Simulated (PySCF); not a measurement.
# UB2PLYP/def2-TZVPP (core potential) run of SrF (SMILES [F][Sr])

Aim: the vertical ionisation energy of SrF at UB2PLYP/def2-TZVPP (core potential), from 2 runs. Input form: a Python script.

The results are computed with PySCF 2.14.0.

3 further runs of the same task are left out: 1 that didn't finish, 2 set aside as unsound or not needed. Runs told in other sessions of the task aren't counted.

**1. The structure to begin with**

SrF has 2 atoms, charge 0, and is taken as a doublet. SMILES: `[F][Sr]`. The shape comes from GFN2-xTB, which is rough for such elements, and wasn't checked as a minimum.

Bond lengths: F1–Sr2 1.943 Å.

**2. The energy at UB2PLYP/def2-TZVPP (core potential)**

calc.py

```python
# SrF
from pyscf import gto, dft, mp

mol = gto.M(
    atom='''
F      0.000000     0.000000     0.000000
Sr     0.000000     0.000000     3.671776
''',
    charge=0,
    max_memory=1860,
    verbose=3,
    spin=1,
    basis='def2-tzvpp',
    unit='bohr',
    ecp={'Sr': 'def2-svp'},
)

mf = dft.UKS(mol)
mf.xc = '0.53*HF + 0.47*B88, 0.73*LYP'
mf.grids.level = 5
mf.conv_tol = 1e-10
mf.kernel()
if not mf.converged:
    mf = mf.newton().run(mf.mo_coeff, mf.mo_occ)

pt = mp.MP2(mf, frozen=1).run()
e_tot = mf.e_tot + 0.27 * pt.e_corr
print('PT2 part  %.8f' % (0.27 * pt.e_corr))
print(f'total energy: {e_tot:.8f} hartree')
```

Command:

```
$ OMP_NUM_THREADS=1 python calc.py
```

The program printed:

```text
converged SCF energy = -130.387914153978  <S^2> = 0.75016534  2S+1 = 2.0001653
E(UMP2) = -130.93552743941  E_corr = -0.547613285432306
E(SCS-UMP2) = -130.914001316285  E_corr = -0.52608716230708
PT2 part  -0.14785559
total energy: -130.53576974 hartree
```

It took 7.8 s on 1 thread of Arm Neoverse V2, shared host; peak memory 0.34 GiB.

**3. The singlet cation at the same level**

geometry.xyz

```xyz
2
FSr
F      0.000000     0.000000     0.000000
Sr     0.000000     0.000000     1.943020
```

job.py

```python
from pyscf import gto, dft, mp

mol = gto.Mole()
mol.atom = 'geometry.xyz'
mol.ecp = {'Sr': 'def2-svp'}
mol.basis = 'def2-tzvpp'
mol.verbose = 4
mol.max_memory = 1860
mol.charge = 1
mol.build()

mf = dft.RKS(mol)
mf.xc = '0.53*HF + 0.47*B88, 0.73*LYP'
mf.conv_tol = 1e-10
mf.grids.level = 5
mf.kernel()
if not mf.converged:
    mf = mf.newton().run(mf.mo_coeff, mf.mo_occ)

pt = mp.MP2(mf, frozen=1).run()
energy = mf.e_tot + 0.27 * pt.e_corr
print('PT2 part  %.8f' % (0.27 * pt.e_corr))
print('Final energy', energy)
```

Command:

```
$ OMP_NUM_THREADS=1 python job.py
```

The program printed:

```text
PySCF version 2.14.0

[INPUT] num. atoms = 2
[INPUT] num. electrons = 18
[INPUT] charge = 1
[INPUT] spin (= nelec alpha-beta = 2S) = 0
[INPUT] symmetry False subgroup None
[INPUT] Mole.unit = angstrom
[INPUT] Symbol           X                Y                Z      unit          X                Y                Z       unit  Magmom
[INPUT]  1 F      0.000000000000   0.000000000000   0.000000000000 AA    0.000000000000   0.000000000000   0.000000000000 Bohr   0.0
[INPUT]  2 Sr     0.000000000000   0.000000000000   1.943020000000 AA    0.000000000000   0.000000000000   3.671775654552 Bohr   0.0

nuclear repulsion = 24.5113014702885
number of shells = 25
number of NR pGTOs = 106
number of NR cGTOs = 71
basis = def2-tzvpp
ecp = {'Sr': 'def2-svp'}

[... 53 lines left out ...]
converged SCF energy = -130.196368505018
[... 1 line left out ...]
******** <class 'pyscf.mp.mp2.RMP2'> ********
nocc = 8, nmo = 70
frozen orbitals 1
E(RMP2) = -130.731854081951  E_corr = -0.535485576932536
E(SCS-RMP2) = -130.713177771899  E_corr = -0.516809266880817
E_corr(same-spin) = -0.145123183197953
E_corr(oppo-spin) = -0.390362393734583
PT2 part  -0.14458111
Final energy -130.34094961079026
```

Run time: 4.2 s. Hardware: 1 thread of Arm Neoverse V2, shared host; peak memory 0.33 GiB.

**4. Outcome**

Level: UB2PLYP/def2-TZVPP (core potential), 1 core orbital frozen.

| quantity | value |
| --- | --- |
| doublet SrF: total energy | -130.53577 Eh |
| doublet SrF: dipole moment (SCF part) | 2.80 D |
| doublet SrF: HOMO energy (SCF part's orbitals) (highest over α and β) | -4.20 eV |
| doublet SrF: LUMO energy (SCF part's orbitals) (lowest over α and β) | -1.20 eV |
| doublet SrF: ⟨S²⟩ | 0.750 |
| singlet cation: total energy | -130.34095 Eh |
| singlet cation: HOMO energy (SCF part's orbitals) | -16.47 eV |
| singlet cation: LUMO energy (SCF part's orbitals) | -6.18 eV |
| singlet cation: HOMO–LUMO gap (SCF part's orbitals) | 10.29 eV |
| vertical ionisation energy (to the singlet cation) | 5.301 eV |

**Reading.** The vertical ionisation energy comes to 5.30 eV (512 kJ/mol).
